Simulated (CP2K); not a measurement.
**CH6BFSi (SMILES BC[SiH2]F): PM6**

What is the vertical electron affinity of CH6BFSi at PM6? 

The calculation is run with CP2K 2026.2.

4 further runs of the same task are left out: 1 that didn't finish, 3 set aside as unsound or not needed.

## 1. Starting point

CH6BFSi has 10 atoms, charge 0, and is taken as a singlet. As SMILES, `BC[SiH2]F`. The coordinates come from a GFN2-xTB relaxation. This is one conformer, not always the lowest.

Bond lengths: B1–C2 1.548 Å, C2–Si3 1.905 Å, Si3–F4 1.616 Å, B1–H5 1.170 Å, B1–H6 1.171 Å, C2–H7 1.090 Å, C2–H8 1.091 Å, Si3–H9 1.456 Å, Si3–H10 1.456 Å. Some angles: B1–C2–Si3 108.5°, C2–Si3–F4 106.3°, B1–C2–H7 113.7°, B1–C2–H8 113.6°, Si3–C2–H7 106.4°, Si3–C2–H8 106.4°, C2–B1–H5 120.4°, C2–B1–H6 120.3°, C2–Si3–H9 113.4°, C2–Si3–H10 113.8°.

## 2. The energy at PM6

Contents of gas.inp:

```
&GLOBAL
    PROJECT_NAME gas
    RUN_TYPE ENERGY
    PRINT_LEVEL MEDIUM
&END GLOBAL

&FORCE_EVAL
    METHOD QUICKSTEP
    &DFT
        # Quickstep
        &QS
            METHOD PM6
            EPS_DEFAULT 1.0E-10
            &SE
                &COULOMB
                    CUTOFF [angstrom] 50
                    RC_RANGE [angstrom] 0
                &END COULOMB
                &EXCHANGE
                    CUTOFF [angstrom] 50
                    RC_RANGE [angstrom] 0
                &END EXCHANGE
            &END SE
        &END QS
        # cluster boundary conditions
        &POISSON
            PERIODIC NONE
            POISSON_SOLVER ANALYTIC
        &END POISSON
        # self-consistent field
        &SCF
            SCF_GUESS ATOMIC
            EPS_SCF 1.0E-07
            MAX_SCF 150
            ADDED_MOS 4
            &DIAGONALIZATION
                ALGORITHM STANDARD
            &END DIAGONALIZATION
            &MIXING
                METHOD DIRECT_P_MIXING
                ALPHA 0.4
            &END MIXING
        &END SCF
        &PRINT
            &MOMENTS
                PERIODIC F
                REFERENCE COM
                MAX_MOMENT 1
            &END MOMENTS
            &MO ON
                ENERGIES T
                OCCUPATION_NUMBERS T
                NDIGITS 6
                &EACH
                    QS_SCF 0
                &END EACH
                ADD_LAST NUMERIC
            &END MO
            &HIRSHFELD OFF
            &END HIRSHFELD
        &END PRINT
    &END DFT
    # atoms, cell and kinds
    &SUBSYS
        &CELL
            ABC 14.4 12.9 13.2
            PERIODIC NONE
        &END CELL
        &COORD
            B     -1.493840     0.541520    -0.050290
            C     -0.433930    -0.537860    -0.377940
            Si     1.248080     0.039640     0.305200
            F      2.329210    -1.072170    -0.149340
            H     -1.691970     1.421020    -0.795860
            H     -2.074900     0.509420     0.966160
            H     -0.292020    -0.702600    -1.446440
            H     -0.638710    -1.504750     0.083900
            H      1.315120     0.031200     1.760090
            H      1.732980     1.274590    -0.295490
        &END COORD
        &TOPOLOGY
            &CENTER_COORDINATES
            &END CENTER_COORDINATES
        &END TOPOLOGY
    &END SUBSYS
&END FORCE_EVAL
```

On the command line:

```bash
$ OMP_NUM_THREADS=1 cp2k.psmp gas.inp > gas.out
```

Standard output:

```text
CP2K| version string:                                       CP2K version 2026.2
[...]
 GLOBAL| Method name                                                        CP2K
[...]
 GLOBAL| Run type                                                         ENERGY
[...]
                             - Atoms:                                         10
[...]
                             - Spherical basis functions:                     27
[...]
 Number of electrons:                                                         24
[...]
     1 P_Mix/Diag. 0.40E+00    0.0     0.80902440       -24.1657631526 -2.42E+01
[...]
    18 DIIS/Diag.  0.85E-07    0.0     0.00000009       -29.5759251050 -2.38E-13
  *** SCF run converged in    18 steps ***
  Core-core repulsion energy [eV]:                           1241.50027370571547
  Core Hamiltonian energy [eV]:                             -1307.95154836041343
  Two-electron integral energy [eV]:                        -1476.70115258224837
  Electronic energy [eV]:                                   -2046.30212465153772
  Total energy [eV]:                                         -804.80185094582214
  Atomic reference energy [eV]:                               801.17638419612081
  Heat of formation [kcal/mol]:                               -83.60525601847635
[...]
 SE_DIPOLE| Moment [Debye]          0.77810710      -0.62979409      -0.28085979
 SE_DIPOLE| Derivative [a.u.]       0.00000000       0.00000000       0.00000000
 ENERGY| Total FORCE_EVAL ( QS ) energy [hartree]            -29.575925105033335
[...]
```

It took 0.47 s on 1 thread of Arm Neoverse N1, shared host; peak memory 0.14 GiB.

## 3. The doublet anion

Contents of molecule.inp:

```
&GLOBAL
   PROJECT molecule
   RUN_TYPE ENERGY
   PRINT_LEVEL MEDIUM
&END GLOBAL

&FORCE_EVAL
   METHOD QS
   &DFT
      CHARGE -1
      MULTIPLICITY 2
      UKS T
      &QS
         METHOD PM6
         EPS_DEFAULT 1.0E-10
         &SE
            &COULOMB
               CUTOFF [angstrom] 50
               RC_RANGE [angstrom] 0
            &END COULOMB
            &EXCHANGE
               CUTOFF [angstrom] 50
               RC_RANGE [angstrom] 0
            &END EXCHANGE
         &END SE
      &END QS
      &POISSON
         PERIODIC NONE
         POISSON_SOLVER ANALYTIC
      &END POISSON
      # SCF settings
      &SCF
         SCF_GUESS ATOMIC
         EPS_SCF 1.0E-07
         MAX_SCF 100
         ADDED_MOS 2
         &DIAGONALIZATION
            ALGORITHM STANDARD
         &END DIAGONALIZATION
         &MIXING
            METHOD DIRECT_P_MIXING
            ALPHA 0.4
         &END MIXING
      &END SCF
      # extra output
      &PRINT
         &MOMENTS
            PERIODIC F
            REFERENCE COM
            MAX_MOMENT 1
         &END MOMENTS
         &MO ON
            ENERGIES T
            OCCUPATION_NUMBERS T
            NDIGITS 6
            &EACH
               QS_SCF 0
            &END EACH
            ADD_LAST NUMERIC
         &END MO
         &HIRSHFELD OFF
         &END HIRSHFELD
      &END PRINT
   &END DFT
   # atoms, cell and kinds
   &SUBSYS
      &CELL
         ABC 14.4 12.9 13.2
         PERIODIC NONE
      &END CELL
      &COORD
         B     -1.493840     0.541520    -0.050290
         C     -0.433930    -0.537860    -0.377940
         Si     1.248080     0.039640     0.305200
         F      2.329210    -1.072170    -0.149340
         H     -1.691970     1.421020    -0.795860
         H     -2.074900     0.509420     0.966160
         H     -0.292020    -0.702600    -1.446440
         H     -0.638710    -1.504750     0.083900
         H      1.315120     0.031200     1.760090
         H      1.732980     1.274590    -0.295490
      &END COORD
      &TOPOLOGY
         &CENTER_COORDINATES
         &END CENTER_COORDINATES
      &END TOPOLOGY
   &END SUBSYS
&END FORCE_EVAL
```

On the command line:

```bash
$ OMP_NUM_THREADS=1 cp2k.psmp molecule.inp > molecule.out
```

Standard output:

```text
CP2K| version string:                                       CP2K version 2026.2
[...]
 GLOBAL| Method name                                                        CP2K
[...]
 GLOBAL| Run type                                                         ENERGY
[...]
                             - Atoms:                                         10
[...]
                             - Spherical basis functions:                     27
[...]
 Number of electrons:                                                         13
[...]
     1 P_Mix/Diag. 0.40E+00    0.0     0.42101226       -24.3145508936 -2.43E+01
[...]
    71 DIIS/Diag.  0.37E-07    0.0     0.00000010       -29.5950733813 -8.88E-14
  *** SCF run converged in    71 steps ***
  Core-core repulsion energy [eV]:                           1241.50027370571547
  Core Hamiltonian energy [eV]:                             -1323.73723550009026
  Two-electron integral energy [eV]:                        -1446.17188049459946
  Electronic energy [eV]:                                   -2046.82317574738977
  Total energy [eV]:                                         -805.32290204167441
  Atomic reference energy [eV]:                               801.17638419612081
  Heat of formation [kcal/mol]:                               -95.62098068924379
[...]
 SE_DIPOLE| Moment [Debye]         -4.71740409       1.78021784      -0.12381636
 SE_DIPOLE| Derivative [a.u.]       0.00000000       0.00000000       0.00000000
 ENERGY| Total FORCE_EVAL ( QS ) energy [hartree]            -29.595073381306197
[...]
```

Wall time 0.71 s (1 thread of Arm Neoverse N1, shared host); peak memory 0.14 GiB.

## 4. Summary of results

Level: PM6.

| quantity | value |
| --- | --- |
| singlet CH6BFSi: total energy | -29.57593 Eh |
| singlet CH6BFSi: dipole moment | 1.04 D |
| singlet CH6BFSi: HOMO energy | -10.77 eV |
| singlet CH6BFSi: LUMO energy | -0.30 eV |
| singlet CH6BFSi: HOMO–LUMO gap | 10.47 eV |
| singlet CH6BFSi: heat of formation | -83.6 kcal/mol |
| doublet anion: total energy | -29.59507 Eh |
| doublet anion: HOMO energy (highest over α and β) | -0.83 eV |
| doublet anion: LUMO energy (lowest over α and β) | 4.43 eV |
| doublet anion: heat of formation | -95.6 kcal/mol |
| vertical electron affinity (to the doublet anion) | 0.521 eV |

At fixed nuclei the extra electron is bound by 0.52 eV (12.0 kcal/mol). A minimal valence basis can't be trusted even for the sign of an electron affinity.
